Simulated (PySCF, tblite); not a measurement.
**C2H6BF5Si2: geometry, infrared bands and NMR shifts**

What infrared bands and NMR shifts should C2H6BF5Si2 (`C[SiH2][Si@@H](B(F)F)C(F)(F)F`) show?

The runs use tblite 0.8.0 and PySCF 2.14.0, with density-fitted response routines of our own; the level of theory stands in each step. All values are computed, except where a source is named. Atoms are numbered from 0 throughout.

## (1) The molecule as given

16 atoms, charge 0, multiplicity 1; geometry from: force field or distance geometry start.

Bonds of the start (Å): C0–Si1 1.87, Si1–Si2 2.24, Si2–B3 1.96, B3–F4 1.43, B3–F5 1.46, Si2–C6 1.88, C6–F7 1.37, C6–F8 1.36, C6–F9 1.38, C0–H10 1.12, C0–H11 1.10, C0–H12 1.10, Si1–H13 1.48, Si1–H14 1.47, Si2–H15 1.48.

## (2) Geometry optimisation with GFN2-xTB

Job settings and geometry (Å):

```
{"job": {"kind": "relax", "xc": "GFN2-xTB", "basis": "xTB"}, "charge": 0, "multiplicity": 1}
C      2.656300     0.255200     0.157700
Si     1.125100    -0.377300    -0.703700
Si    -0.689400    -0.170600     0.595600
B     -1.219600     1.707600     0.768600
F     -0.583200     2.630800    -0.122900
F     -2.588700     1.947600     1.203600
C     -2.043100    -1.111000    -0.316000
F     -1.663100    -1.184600    -1.625900
F     -3.190500    -0.380300    -0.216000
F     -2.215500    -2.346600     0.282500
H      2.399900     1.234600     0.641400
H      2.966800    -0.468200     0.922200
H      3.423000     0.405900    -0.618300
H      1.266100    -1.818600    -1.011000
H      0.834600     0.398100    -1.922200
H     -0.486300    -0.713600     1.953000
```

Run with:

```
$ OMP_NUM_THREADS=1 python probes_run.py task.json out
```

One launch serves the whole session: the jobs run in the order shown.

Standard output:

```text
step      E/eV     max force
  0    -971.89595    3.686
  1    -972.51516    2.360
  2    -972.82468    3.669
  3    -972.99712    0.959
  4    -973.07947    0.543
  5    -973.12598    0.807
  6    -973.15466    0.614
  7    -973.18337    0.390
  8    -973.19985    0.390
  9    -973.20995    0.336
 10    -973.21889    0.275
 11    -973.22991    0.264
 12    -973.23922    0.301
 13    -973.24530    0.279
 14    -973.24918    0.188
 15    -973.25186    0.124
 16    -973.25431    0.165
 17    -973.25742    0.229
 18    -973.26121    0.241
 19    -973.26552    0.188
 20    -973.26981    0.168
 21    -973.27326    0.180
 22    -973.27574    0.124
 23    -973.27777    0.103
 24    -973.27943    0.090
 25    -973.28092    0.116
 26    -973.28239    0.107
 27    -973.28376    0.091
 28    -973.28495    0.077
 29    -973.28582    0.057
 30    -973.28637    0.051
 31    -973.28678    0.052
 32    -973.28719    0.055
 33    -973.28770    0.075
 34    -973.28834    0.071
 35    -973.28896    0.067
 36    -973.28941    0.054
 37    -973.28974    0.054
 38    -973.29010    0.070
 39    -973.29060    0.063
 40    -973.29118    0.073
 41    -973.29175    0.062
 42    -973.29230    0.064
 43    -973.29295    0.084
 44    -973.29362    0.069
 45    -973.29413    0.043
 46    -973.29443    0.040
 47    -973.29467    0.045
 48    -973.29504    0.065
 49    -973.29577    0.078
 50    -973.29698    0.083
 51    -973.29816    0.071
 52    -973.29881    0.054
 53    -973.29931    0.051
 54    -973.29973    0.060
 55    -973.30016    0.055
 56    -973.30070    0.059
 57    -973.30138    0.057
 58    -973.30185    0.059
 59    -973.30259    0.064
 60    -973.30328    0.059
 61    -973.30384    0.061
 62    -973.30427    0.057
 63    -973.30459    0.048
 64    -973.30478    0.112
 65    -973.30524    0.065
 66    -973.30559    0.035
 67    -973.30595    0.049
 68    -973.30627    0.058
 69    -973.30661    0.045
 70    -973.30695    0.040
 71    -973.30740    0.047
 72    -973.30814    0.065
 73    -973.30921    0.083
 74    -973.31059    0.096
 75    -973.31145    0.221
 76    -973.31349    0.134
 77    -973.31480    0.097
 78    -973.31616    0.083
 79    -973.31663    0.047
 80    -973.31716    0.060
 81    -973.31768    0.061
 82    -973.31831    0.049
 83    -973.31879    0.035
 84    -973.31902    0.041
 85    -973.31922    0.035
 86    -973.31942    0.034
 87    -973.31976    0.030
 88    -973.32003    0.037
 89    -973.32023    0.036
 90    -973.32035    0.029
 91    -973.32047    0.024
 92    -973.32064    0.029
 93    -973.32085    0.051
 94    -973.32105    0.048
 95    -973.32126    0.048
 96    -973.32150    0.039
 97    -973.32169    0.031
 98    -973.32198    0.026
 99    -973.32220    0.028
100    -973.32238    0.032
101    -973.32255    0.038
102    -973.32280    0.047
103    -973.32311    0.051
104    -973.32370    0.049
105    -973.32471    0.062
106    -973.32515    0.064
107    -973.32557    0.051
108    -973.32598    0.066
109    -973.32633    0.049
110    -973.32666    0.033
111    -973.32676    0.028
112    -973.32698    0.030
113    -973.32715    0.032
114    -973.32733    0.025
115    -973.32743    0.023
116    -973.32749    0.018
117    -973.32756    0.022
118    -973.32763    0.023
119    -973.32770    0.016
120    -973.32773    0.012
121    -973.32775    0.012
122    -973.32777    0.013
123    -973.32780    0.018
124    -973.32785    0.024
125    -973.32793    0.029
126    -973.32803    0.029
127    -973.32817    0.031
128    -973.32834    0.030
129    -973.32852    0.036
130    -973.32862    0.045
131    -973.32883    0.042
132    -973.32900    0.032
133    -973.32914    0.034
134    -973.32929    0.032
135    -973.32951    0.052
136    -973.32975    0.052
137    -973.33007    0.067
138    -973.33073    0.077
139    -973.33131    0.082
140    -973.33167    0.105
141    -973.33240    0.098
142    -973.33332    0.094
143    -973.33520    0.206
144    -973.33610    0.222
145    -973.33609    0.196
146    -973.33774    0.428
147    -973.33936    0.048
148    -973.34038    0.067
149    -973.34003    0.410
150    -973.34231    0.079
151    -973.34319    0.071
152    -973.34380    0.378
153    -973.34617    0.068
154    -973.34728    0.059
155    -973.34822    0.307
156    -973.34970    0.053
157    -973.35008    0.057
158    -973.35047    0.140
159    -973.35092    0.096
160    -973.35209    0.047
161    -973.35342    0.101
162    -973.35439    0.188
163    -973.35501    0.072
164    -973.35597    0.069
165    -973.35605    0.207
166    -973.35741    0.096
167    -973.35780    0.069
168    -973.35895    0.066
169    -973.35735    0.407
170    -973.35997    0.101
171    -973.36043    0.069
172    -973.36112    0.108
173    -973.36157    0.060
174    -973.36218    0.049
175    -973.36250    0.050
176    -973.36318    0.053
177    -973.36387    0.051
178    -973.36458    0.092
179    -973.36538    0.155
180    -973.36619    0.098
181    -973.36708    0.057
182    -973.36811    0.069
183    -973.36898    0.082
184    -973.36997    0.095
185    -973.37065    0.097
186    -973.37106    0.099
187    -973.37224    0.084
188    -973.37308    0.111
189    -973.37399    0.086
190    -973.37449    0.093
191    -973.37492    0.063
192    -973.37537    0.049
193    -973.37579    0.062
194    -973.37617    0.051
195    -973.37646    0.034
196    -973.37670    0.035
197    -973.37698    0.045
198    -973.37726    0.036
199    -973.37749    0.030
200    -973.37766    0.046
201    -973.37774    0.054
202    -973.37790    0.029
203    -973.37799    0.024
204    -973.37806    0.016
205    -973.37811    0.015
206    -973.37817    0.017
207    -973.37824    0.019
208    -973.37830    0.023
209    -973.37835    0.022
210    -973.37839    0.015
211    -973.37842    0.016
212    -973.37845    0.014
213    -973.37849    0.014
214    -973.37855    0.015
215    -973.37861    0.019
216    -973.37868    0.020
217    -973.37876    0.019
218    -973.37885    0.022
219    -973.37894    0.021
220    -973.37905    0.025
221    -973.37915    0.025
222    -973.37923    0.021
223    -973.37929    0.017
224    -973.37933    0.015
225    -973.37937    0.013
226    -973.37940    0.015
227    -973.37943    0.013
228    -973.37945    0.011
229    -973.37948    0.012
230    -973.37949    0.009
```

Along the way: (not every step is listed)

| step | energy from step 0 (eV) | largest force (eV/Å) |
| --- | --- | --- |
| 0 | 0.0000 | 3.6858 |
| 1 | -0.6192 | 2.3601 |
| 2 | -0.9287 | 3.6687 |
| 3 | -1.1012 | 0.9589 |
| 4 | -1.1835 | 0.5432 |
| 5 | -1.2300 | 0.8074 |
| 6 | -1.2587 | 0.6136 |
| 7 | -1.2874 | 0.3902 |
| 8 | -1.3039 | 0.3901 |
| 29 | -1.3899 | 0.0568 |
| 50 | -1.4010 | 0.0830 |
| 71 | -1.4115 | 0.0468 |
| 92 | -1.4247 | 0.0287 |
| 113 | -1.4312 | 0.0320 |
| 134 | -1.4333 | 0.0315 |
| 155 | -1.4523 | 0.3068 |
| 176 | -1.4672 | 0.0528 |
| 197 | -1.4810 | 0.0453 |
| 218 | -1.4829 | 0.0224 |
| 225 | -1.4834 | 0.0131 |
| 226 | -1.4835 | 0.0151 |
| 227 | -1.4835 | 0.0127 |
| 228 | -1.4835 | 0.0108 |
| 229 | -1.4835 | 0.0115 |
| 230 | -1.4835 | 0.0091 |

Distances of close pairs at the start and the end, largest changes first:

| bond | before (Å) | after (Å) | change (Å) |
| --- | --- | --- | --- |
| B3–F5 | 1.456 | 1.315 | -0.142 |
| B3–F4 | 1.433 | 1.321 | -0.111 |
| Si1–Si2 | 2.241 | 2.347 | +0.106 |
| Si2–C6 | 1.884 | 1.956 | +0.073 |
| C0–H10 | 1.122 | 1.087 | -0.035 |
| C0–Si1 | 1.867 | 1.901 | +0.034 |
| C6–F9 | 1.384 | 1.351 | -0.033 |
| Si2–B3 | 1.959 | 1.977 | +0.017 |

The next job starts from the end point, and lists it.

## (3) Infrared spectrum with GFN2-xTB

Job settings and geometry (Å):

```
{"job": {"kind": "ir", "xc": "GFN2-xTB", "basis": "xTB"}, "charge": 0, "multiplicity": 1}
C      2.659003     0.359110     0.005899
Si     1.161775    -0.540929    -0.743773
Si    -0.699292    -0.091930     0.613814
B     -1.297041     1.786413     0.761854
F     -0.734893     2.617954     1.620896
F     -2.147499     2.387346    -0.040461
C     -2.118482    -1.126338    -0.248346
F     -2.338752    -0.715915    -1.517506
F     -3.306964    -1.055727     0.382655
F     -1.818519    -2.440289    -0.335040
H      2.492162     1.431378     0.063888
H      2.870458     0.006190     1.011158
H      3.552333     0.199796    -0.589799
H      1.434043    -1.982210    -0.802381
H      0.955478    -0.058496    -2.118553
H     -0.671409    -0.767407     1.924285
```

Standard output:

```text
mode    cm-1     km/mol
  1      18.0      0.06
  2      25.1      0.24
  3      28.4      0.03
  4      49.6      0.76
  5      61.3      2.36
  6      76.2      4.86
  7     135.4      0.46
  8     141.1      1.80
  9     181.8      1.86
 10     208.9      3.83
 11     237.5      1.30
 12     326.5     45.80
 13     370.5      7.44
 14     407.9     50.10
 15     422.5     14.80
 16     443.3     14.38
 17     456.4     11.64
 18     464.6      3.57
 19     532.3      4.52
 20     568.6    232.44
 21     589.8     17.91
 22     644.2    169.20
 23     649.3      9.00
 24     678.6     71.80
 25     743.3     63.03
 26     779.6    184.96
 27     819.2     70.77
 28     822.9    211.37
 29    1013.3    163.71
 30    1021.7    195.61
 31    1126.7    118.27
 32    1201.7    293.92
 33    1247.6    326.45
 34    1369.5     11.67
 35    1476.6      0.07
 36    1481.4      2.79
 37    2173.9     41.20
 38    2198.6    437.28
 39    2223.6    200.20
 40    3033.6     19.60
 41    3040.4     17.63
 42    3050.0      7.34
```

The strongest bands and the atoms that carry them (share of the mass-weighted mode):

| cm⁻¹ | km/mol | atoms |
| --- | --- | --- |
| 569 | 232.4 | H15 58 % |
| 780 | 185.0 | H14 43 %, H13 42 % |
| 823 | 211.4 | H12 39 %, H10 24 %, C0 16 % |
| 1022 | 195.6 | C6 71 %, F8 18 % |
| 1202 | 293.9 | B3 68 %, F4 27 % |
| 1248 | 326.4 | B3 70 %, F5 26 % |
| 2199 | 437.3 | H14 74 %, H15 22 % |
| 2224 | 200.2 | H13 96 % |

## (4) Nuclear shieldings: PBE0/pcSseg-1

Same as in step 3 but for these lines:

```diff
@@ -1,2 +1,2 @@
-{"job": {"kind": "ir", "xc": "GFN2-xTB", "basis": "xTB"}, "charge": 0, "multiplicity": 1}
+{"job": {"kind": "nmr", "xc": "PBE0", "basis": "pcSseg-1"}, "charge": 0, "multiplicity": 1}
 C      2.659003     0.359110     0.005899
```

With the program's defaults for keys left out, this is: GIAO PBE0/pcSseg-1 NMR shielding, non-relativistic, gas phase.

Standard output:

```text
coarse grid: 15656 points
cycle   1  E = -1181.8160671901  dE =  1.063e+00  |g| = 1.056e+00  |ddm| = 3.542e+00
cycle   2  E = -1181.5867546341  dE =  2.293e-01  |g| = 1.627e+00  |ddm| = 1.389e+00
cycle   3  E = -1182.0057643635  dE = -4.190e-01  |g| = 5.314e-02  |ddm| = 8.808e-01
cycle   4  E = -1182.0061360247  dE = -3.717e-04  |g| = 3.396e-02  |ddm| = 6.461e-02
cycle   5  E = -1182.0063840048  dE = -2.480e-04  |g| = 7.995e-03  |ddm| = 2.802e-02
cycle   6  E = -1182.0063973535  dE = -1.335e-05  |g| = 2.065e-03  |ddm| = 7.612e-03
cycle   7  E = -1182.0063979457  dE = -5.922e-07  |g| = 6.483e-04  |ddm| = 1.472e-03
final grid: 147728 points
cycle   8  E = -1182.0909507760  dE = -7.543e-05  |g| = 7.525e-03  |ddm| = 2.090e-02
cycle   9  E = -1182.0909441927  dE =  6.583e-06  |g| = 9.751e-03  |ddm| = 1.042e-02
cycle  10  E = -1182.0909618545  dE = -1.766e-05  |g| = 6.097e-04  |ddm| = 5.701e-03
cycle  11  E = -1182.0909618972  dE = -4.268e-08  |g| = 3.050e-04  |ddm| = 5.907e-04
cycle  12  E = -1182.0909619148  dE = -1.767e-08  |g| = 6.573e-05  |ddm| = 2.427e-04
cycle  13  E = -1182.0909619157  dE = -8.231e-10  |g| = 1.919e-05  |ddm| = 6.259e-05
converged SCF energy = -1182.0909619157

GIAO shielding tensors (ppm)
atom      isotropic    diamagn.    paramagn.     s11        s22        s33       span
  0 C      195.770     253.133     -57.364    189.465    198.129    199.716     10.251
  1 Si     419.601     881.015    -461.414    398.200    400.763    459.841     61.641
  2 Si     429.742     882.679    -452.937    392.652    417.593    478.980     86.327
  3 B       69.748     196.909    -127.162     41.329     83.830     84.084     42.754
  4 F      185.230     468.056    -282.825    -38.393    252.094    341.990    380.383
  5 F      189.078     467.376    -278.298    -28.519    253.706    342.048    370.567
  6 C       44.980     253.292    -208.313     37.759     42.436     54.744     16.985
  7 F      231.750     476.155    -244.405    131.026    244.112    320.111    189.085
  8 F      231.881     471.671    -239.790    137.371    234.227    324.046    186.675
  9 F      230.471     474.854    -244.383    135.039    236.137    320.236    185.196
 10 H       31.590      31.361       0.229     26.481     29.958     38.330     11.849
 11 H       31.545      30.652       0.893     26.795     29.275     38.565     11.771
 12 H       31.220      28.113       3.107     26.049     27.746     39.866     13.817
 13 H       27.373      29.814      -2.441     23.383     26.383     32.354      8.971
 14 H       27.356      30.034      -2.678     23.669     26.370     32.028      8.360
 15 H       27.693      29.831      -2.138     24.355     26.344     32.381      8.027
```

Wall time 1.7 min (1 thread of Intel Xeon at 2.50GHz, shared host); peak memory 0.94 GiB.

The references, computed at this level on geometries of the same kind, shield at (ppm): ¹H TMS 31.72, ¹³C TMS 186.9, ²⁹Si TMS 349.2, ¹⁹F CFCl3 170.9, ¹¹B BF3·OEt2 100.1. Their shielding less the atom's gives the shift. The references are single molecules in the gas phase, so shifts against H2O, NH3, PH3, H3PO4 or CFCl3 are not on the usual liquid scales and can be off by tens of ppm. Atoms listed in one row are averaged.

| atoms | environment | σ (ppm) | δ (ppm) | δ scaled to CDCl3 |
| --- | --- | --- | --- | --- |
| C6 | CF3 carbon | 45.0 | 141.9 | 136.6 |
| C0 | methyl carbon bonded to Si | 195.8 | -8.8 | -10.5 |
| H14 | hydrogen on a silicon bonded to C, Si | 27.36 | 4.36 | – |
| H13 | hydrogen on a silicon bonded to C, Si | 27.37 | 4.34 | – |
| H15 | hydrogen on a silicon bonded to C, B, Si | 27.69 | 4.02 | – |
| H10, H11, H12 | hydrogen on a methyl carbon bonded to Si | 31.45 | 0.27 | 0.36 |
| Si1 | silicon bonded to C, Si, 2 H | 419.6 | -70.4 | – |
| Si2 | silicon bonded to C, B, Si, H | 429.7 | -80.6 | – |
| B3 | boron bonded to 2 F, Si | 69.7 | 30.3 | – |
| F4, F5 | fluorine bonded to B | 187.2 | -16.2 | – |
| F7, F8, F9 | fluorine of a CF3 group | 231.4 | -60.4 | – |

The scaled column applies a straight-line fit of computed shieldings to shifts measured in CDCl3, and one for carbons that bear F (root-mean-square error 0.16 ppm for H, 1.9 ppm for C).

Charges from the same density, by scheme (e):

| atoms | Mulliken | IAO | Hirshfeld | ESP fit |
| --- | --- | --- | --- | --- |
| C0 | -0.62 | -0.71 | -0.21 | -0.54 |
| Si1 | 0.36 | 0.50 | 0.27 | 0.59 |
| Si2 | 0.12 | 0.35 | 0.18 | -0.28 |
| B3 | 0.57 | 0.51 | 0.23 | 0.71 |
| F4, F5 | -0.27 | -0.30 | -0.13 | -0.28 |
| C6 | 0.54 | 0.57 | 0.17 | 0.45 |
| F7, F8, F9 | -0.27 | -0.29 | -0.10 | -0.18 |

Mayer bond orders: C0–Si1 0.95, Si1–Si2 0.92, Si2–B3 0.91, B3–F4 1.10, B3–F5 1.13, Si2–C6 0.79, C6–F7 0.95, C6–F8 0.97, C6–F9 0.96.

## (5) Results

| quantity | value |
| --- | --- |
| strongest single infrared mode (GFN2-xTB) | 2199 cm⁻¹, 437 km/mol |
| zero-point energy (GFN2-xTB) | 52.2 kcal/mol |
| ¹³C shifts against TMS (PBE0/pcSseg-1) | 141.9, -8.8 ppm |
| ¹H shifts against TMS (PBE0/pcSseg-1, means over atoms taken as alike) | 4.36, 4.34, 4.02, 0.27 ppm |
| ²⁹Si shifts against TMS (PBE0/pcSseg-1) | -70.4, -80.6 ppm |
| ¹¹B shifts against BF3·OEt2 (PBE0/pcSseg-1) | 30.3 ppm |
| ¹⁹F shifts against CFCl3 (PBE0/pcSseg-1, means over atoms taken as alike) | -16.2, -60.4 ppm |

In words: The optimisation took 230 steps and gained 1.484 eV; among the close pairs (by a distance rule), B3–F5 changed most, from 1.456 to 1.315 Å. No mode is imaginary among the 42: a minimum at this level. The strongest single mode, at 2199 cm⁻¹, moves mainly H14. GFN2-xTB is a fitted tight-binding method: band positions and strengths are rough. Its intensities can rank the bands wrongly. At PBE0/pcSseg-1: The largest span, 375 ppm, is at F4, F5, where the paramagnetic term is -281 ppm.
